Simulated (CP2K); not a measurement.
# GaH2Br (SMILES [GaH2][Br]) at PBE50/pcseg-1 (lebedev grid 194, ngrids 4, radial grid 100)

Aim: the vertical ionisation energy of GaH2Br at PBE50/pcseg-1 (lebedev grid 194, ngrids 4, radial grid 100), from 2 runs. 

The results are computed with CP2K 2026.2.

2 further runs of the same task are left out: 2 set aside as unsound or not needed.

## 1. The structure to begin with

GaH2Br: 4 atoms, total charge 0, spin state singlet. SMILES: `[GaH2][Br]`. The coordinates come from a PBE0-D4/def2-TZVP relaxation.

Bond lengths: Ga1–Br2 2.294 Å, Ga1–H3 1.557 Å, Ga1–H4 1.557 Å. Angles: Br2–Ga1–H3 115.4°, Br2–Ga1–H4 115.4°, H3–Ga1–H4 129.2°.

## 2. Energy and forces at PBE50/pcseg-1 (lebedev grid 194, ngrids 4, radial grid 100)

molecule.xyz reads:

```xyz
4

Ga    -0.204200     0.020100    -0.098100
Br     1.883000    -0.317000     0.792600
H     -1.324000    -0.909600     0.453800
H     -0.299300     1.146100    -1.168600
```

gas.inp reads:

```
&GLOBAL
  PROJECT_NAME gas
  RUN_TYPE ENERGY_FORCE
  PRINT_LEVEL MEDIUM
&END GLOBAL

&FORCE_EVAL
  METHOD Quickstep
  &DFT
    BASIS_SET_FILE_NAME ./pcseg_1.basis
    POTENTIAL_FILE_NAME POTENTIAL
    &QS
      METHOD GAPW
      EPS_DEFAULT 1.0E-10
    &END QS
    &MGRID
      CUTOFF 280
      REL_CUTOFF 40
      NGRIDS 4
    &END MGRID
    &POISSON
      PERIODIC NONE
      POISSON_SOLVER MULTIPOLE
    &END POISSON
    &SCF
      SCF_GUESS ATOMIC
      EPS_SCF 1.0E-06
      MAX_SCF 150
      ADDED_MOS 10
      &DIAGONALIZATION
        ALGORITHM STANDARD
      &END DIAGONALIZATION
      &MIXING
        METHOD DIRECT_P_MIXING
        ALPHA 0.4
      &END MIXING
    &END SCF
    &XC
      &XC_FUNCTIONAL
        &HYB_GGA_XC_PBE50
        &END HYB_GGA_XC_PBE50
      &END XC_FUNCTIONAL
      &HF
        FRACTION 0.5
        &SCREENING
          EPS_SCHWARZ 1.0E-09
        &END SCREENING
        &MEMORY
          MAX_MEMORY 1050
        &END MEMORY
      &END HF
    &END XC
    &PRINT
      &MOMENTS
        PERIODIC F
        REFERENCE COM
        MAX_MOMENT 1
      &END MOMENTS
      &MO ON
        ENERGIES T
        OCCUPATION_NUMBERS T
        NDIGITS 6
        &EACH
          QS_SCF 0
        &END EACH
        ADD_LAST NUMERIC
      &END MO
      &HIRSHFELD OFF
      &END HIRSHFELD
    &END PRINT
  &END DFT
  &SUBSYS
    &CELL
      ABC 10.2 9.1 9
      PERIODIC NONE
    &END CELL
    &TOPOLOGY
      COORD_FILE_NAME molecule.xyz
      COORD_FILE_FORMAT XYZ
      &CENTER_COORDINATES
      &END CENTER_COORDINATES
    &END TOPOLOGY
    &KIND Ga
      BASIS_SET pcseg-1
      POTENTIAL ALL
      LEBEDEV_GRID 194
      RADIAL_GRID 100
    &END KIND
    &KIND Br
      BASIS_SET pcseg-1
      POTENTIAL ALL
      LEBEDEV_GRID 194
      RADIAL_GRID 100
    &END KIND
    &KIND H
      BASIS_SET pcseg-1
      POTENTIAL ALL
      LEBEDEV_GRID 194
      RADIAL_GRID 100
    &END KIND
  &END SUBSYS
  &PRINT
    &FORCES ON
    &END FORCES
  &END PRINT
&END FORCE_EVAL
```

Started as:

```bash
$ OMP_NUM_THREADS=1 cp2k.psmp -i gas.inp -o gas.out
```

Output, cut to the lines that bear on the results:

```text
CP2K| version string:                                       CP2K version 2026.2
[...]
 GLOBAL| Method name                                                        CP2K
[...]
 GLOBAL| Run type                                                   ENERGY_FORCE
[...]
 DFT| Spin restricted Kohn-Sham (RKS) calculation                            RKS
 DFT| Multiplicity                                                             1
[...]
 DFT| Charge                                                                   0
[...]
 FUNCTIONAL| HYB_GGA_XC_PBE50:
[...]
 QS| Method:                                                                GAPW
[...]
 QS| Density cutoff [a.u.]:                                                140.0
[...]
 QS| Relative density cutoff [a.u.]:                                        20.0
[...]
                             - Atoms:                                          4
[...]
                             - Spherical basis functions:                     64
[...]
 Number of electrons:                                                         68
[...]
     1 P_Mix/Diag. 0.40E+00    7.2     0.54073329     -4499.4024271124 -4.50E+03
[...]
    12 DIIS/Diag.  0.58E-06    1.0     0.00000073     -4499.2940969379 -1.00E-11
  *** SCF run converged in    12 steps ***
[...]
  Overlap energy of the core charge distribution:               0.00000072346812
  Self energy of the core charge distribution:              -1247.20440183455025
  Core Hamiltonian energy:                                  -3562.40351806169701
  Hartree energy:                                             251.69527910585160
  Exchange-correlation energy:                                -16.31577025546927
  Hartree-Fock Exchange energy:                               -81.86489615208346
[...]
                     Mulliken Population Analysis
 #  Atom  Element  Kind  Atomic population                           Net charge
       1     Ga       1         30.420290                              0.579710
       2     Br       2         35.413431                             -0.413431
       3     H        3          1.083315                             -0.083315
       4     H        3          1.082964                             -0.082964
 # Total charge                             68.000000                  0.000000
[...]
  Dipole moment [Debye]
    X= -0.1834677E+01 Y=  0.3066716E+00 Z= -0.7993258E+00  Total=      2.0246006
  Decoupling Energy:                                               0.0000771624
 ENERGY| Total FORCE_EVAL ( QS ) energy [hartree]          -4499.294096937838731
 FORCES| Atomic forces [hartree/bohr]
 FORCES|   Atom     x               y               z               |f|
 FORCES|      1 -4.52813714E-03  9.87718067E-04 -2.22056670E-03   5.13911757E-03
 FORCES|      2  7.63172694E-04 -7.07710485E-05  4.69919333E-04   8.99035751E-04
 FORCES|      3  3.38643282E-03  2.65941764E-03 -1.48464495E-03   4.55462403E-03
 FORCES|      4  4.41069897E-04 -3.37590017E-03  3.29353493E-03   4.73694173E-03
 FORCES| Sum     6.25382710E-05  2.00464486E-04  5.82426049E-05
 FORCES| Total atomic force                                       2.17920275E-04
[...]
```

It took 44 s on 1 thread of Arm Neoverse V2, shared host; peak memory 0.59 GiB.

## 3. The doublet cation, same level

molecule.xyz is that of step 2.

mol.inp reads:

```
&GLOBAL
  PROJECT mol
  RUN_TYPE ENERGY_FORCE
  PRINT_LEVEL MEDIUM
&END GLOBAL

&FORCE_EVAL
  METHOD QUICKSTEP
  &DFT
    BASIS_SET_FILE_NAME ./pcseg_1.basis
    POTENTIAL_FILE_NAME POTENTIAL
    CHARGE 1
    MULTIPLICITY 2
    UKS T
    &QS
      METHOD GAPW
      EPS_DEFAULT 1.0E-10
    &END QS
    &MGRID
      CUTOFF 280
      REL_CUTOFF 40
      NGRIDS 4
    &END MGRID
    &POISSON
      PERIODIC NONE
      POISSON_SOLVER MULTIPOLE
    &END POISSON
    &SCF
      SCF_GUESS ATOMIC
      EPS_SCF 1.0E-06
      MAX_SCF 50
      &OT ON
        MINIMIZER DIIS
        PRECONDITIONER FULL_ALL
      &END OT
      &OUTER_SCF
        EPS_SCF 1.0E-06
        MAX_SCF 8
      &END OUTER_SCF
    &END SCF
    &XC
      &XC_FUNCTIONAL
        &HYB_GGA_XC_PBE50
        &END HYB_GGA_XC_PBE50
      &END XC_FUNCTIONAL
      &HF
        FRACTION 0.5
        &SCREENING
          EPS_SCHWARZ 1.0E-09
          SCREEN_ON_INITIAL_P F
        &END SCREENING
        &INTERACTION_POTENTIAL
          POTENTIAL_TYPE COULOMB
        &END INTERACTION_POTENTIAL
        &MEMORY
          MAX_MEMORY 1050
        &END MEMORY
      &END HF
    &END XC
    &PRINT
      &MOMENTS
        PERIODIC F
        REFERENCE COM
        MAX_MOMENT 1
      &END MOMENTS
      &MO_CUBES
        NLUMO 5
        NHOMO -1
        WRITE_CUBE F
      &END MO_CUBES
      &HIRSHFELD OFF
      &END HIRSHFELD
    &END PRINT
  &END DFT
  &SUBSYS
    &CELL
      ABC [angstrom] 10.2 9.1 9
      PERIODIC NONE
    &END CELL
    &TOPOLOGY
      COORD_FILE_NAME molecule.xyz
      COORD_FILE_FORMAT XYZ
      &CENTER_COORDINATES
      &END CENTER_COORDINATES
    &END TOPOLOGY
    &KIND Ga
      BASIS_SET pcseg-1
      POTENTIAL ALL
      LEBEDEV_GRID 194
      RADIAL_GRID 100
    &END KIND
    &KIND Br
      BASIS_SET pcseg-1
      POTENTIAL ALL
      LEBEDEV_GRID 194
      RADIAL_GRID 100
    &END KIND
    &KIND H
      BASIS_SET pcseg-1
      POTENTIAL ALL
      LEBEDEV_GRID 194
      RADIAL_GRID 100
    &END KIND
  &END SUBSYS
  &PRINT
    &FORCES ON
    &END FORCES
  &END PRINT
&END FORCE_EVAL
```

Started as:

```bash
$ OMP_NUM_THREADS=1 cp2k.psmp -i mol.inp -o mol.out
```

Output, cut to the lines that bear on the results:

```text
CP2K| version string:                                       CP2K version 2026.2
[...]
 GLOBAL| Method name                                                        CP2K
[...]
 GLOBAL| Run type                                                   ENERGY_FORCE
[...]
 DFT| Spin unrestricted (spin-polarized) Kohn-Sham calculation               UKS
 DFT| Multiplicity                                                             2
[...]
 DFT| Charge                                                                   1
[...]
 FUNCTIONAL| HYB_GGA_XC_PBE50:
[...]
 QS| Method:                                                                GAPW
[...]
 QS| Density cutoff [a.u.]:                                                140.0
[...]
 QS| Relative density cutoff [a.u.]:                                        20.0
[...]
                             - Atoms:                                          4
[...]
                             - Spherical basis functions:                     64
[...]
 Number of electrons:                                                         34
[...]
     1 OT DIIS     0.15E+00    7.9     0.30745708     -4408.5469540244 -4.41E+03
[...]
    28 OT DIIS     0.15E+00    1.8     0.00000080     -4498.9015248869 -1.51E-08
  *** SCF run converged in    28 steps ***
[...]
  Overlap energy of the core charge distribution:               0.00000072346812
  Self energy of the core charge distribution:              -1247.20440183455025
  Core Hamiltonian energy:                                  -3562.65018332505815
  Hartree energy:                                             252.00757446674189
  Exchange-correlation energy:                                -16.15700900979035
  Hartree-Fock Exchange energy:                               -81.71336589412434
[...]
 HOMO - LUMO gap [eV] :    4.284847
[...]
 ENERGY| Total FORCE_EVAL ( QS ) energy [hartree]          -4498.901524890258770
 FORCES| Atomic forces [hartree/bohr]
 FORCES|   Atom     x               y               z               |f|
 FORCES|      1 -2.75206481E-02  4.59042012E-03 -1.18658732E-02   3.03192509E-02
 FORCES|      2  1.36433450E-02 -2.12414761E-03  5.91063340E-03   1.50196023E-02
 FORCES|      3  7.53349007E-03 -8.61538428E-05  2.14430376E-03   7.83319435E-03
 FORCES|      4  6.39176292E-03 -2.19322343E-03  3.86448941E-03   7.78454499E-03
 FORCES| Sum     4.79498776E-05  1.86895247E-04  5.35533245E-05
 FORCES| Total atomic force                                       2.00242310E-04
[...]
```

Wall time 2.8 min (1 thread of Arm Neoverse V2, shared host); peak memory 0.71 GiB.

## 4. Results

Level: PBE50/pcseg-1 (lebedev grid 194, ngrids 4, radial grid 100).

| quantity | value |
| --- | --- |
| singlet GaH2Br: total energy | -4499.29410 Eh |
| singlet GaH2Br: dipole moment | 2.02 D |
| singlet GaH2Br: HOMO energy | -9.35 eV |
| singlet GaH2Br: LUMO energy | -1.13 eV |
| singlet GaH2Br: HOMO–LUMO gap | 8.21 eV |
| singlet GaH2Br: largest force on an atom | 0.264 eV/Å |
| doublet cation: total energy | -4498.90152 Eh |
| doublet cation: HOMO energy (highest over α and β) | -16.29 eV |
| doublet cation: LUMO energy (lowest over α and β) | -12.00 eV |
| doublet cation: ⟨S²⟩ | 0.759 |
| doublet cation: largest force on an atom | 1.559 eV/Å |
| vertical ionisation energy (to the doublet cation) | 10.682 eV |

The vertical ionisation energy comes to 10.68 eV (246 kcal/mol). The largest force (singlet GaH2Br) is 0.26 eV/Å: the shape isn't a stationary point for this species at this level. The negative HOMO energy of the first species, 9.35 eV, lies 1.34 eV below that difference.
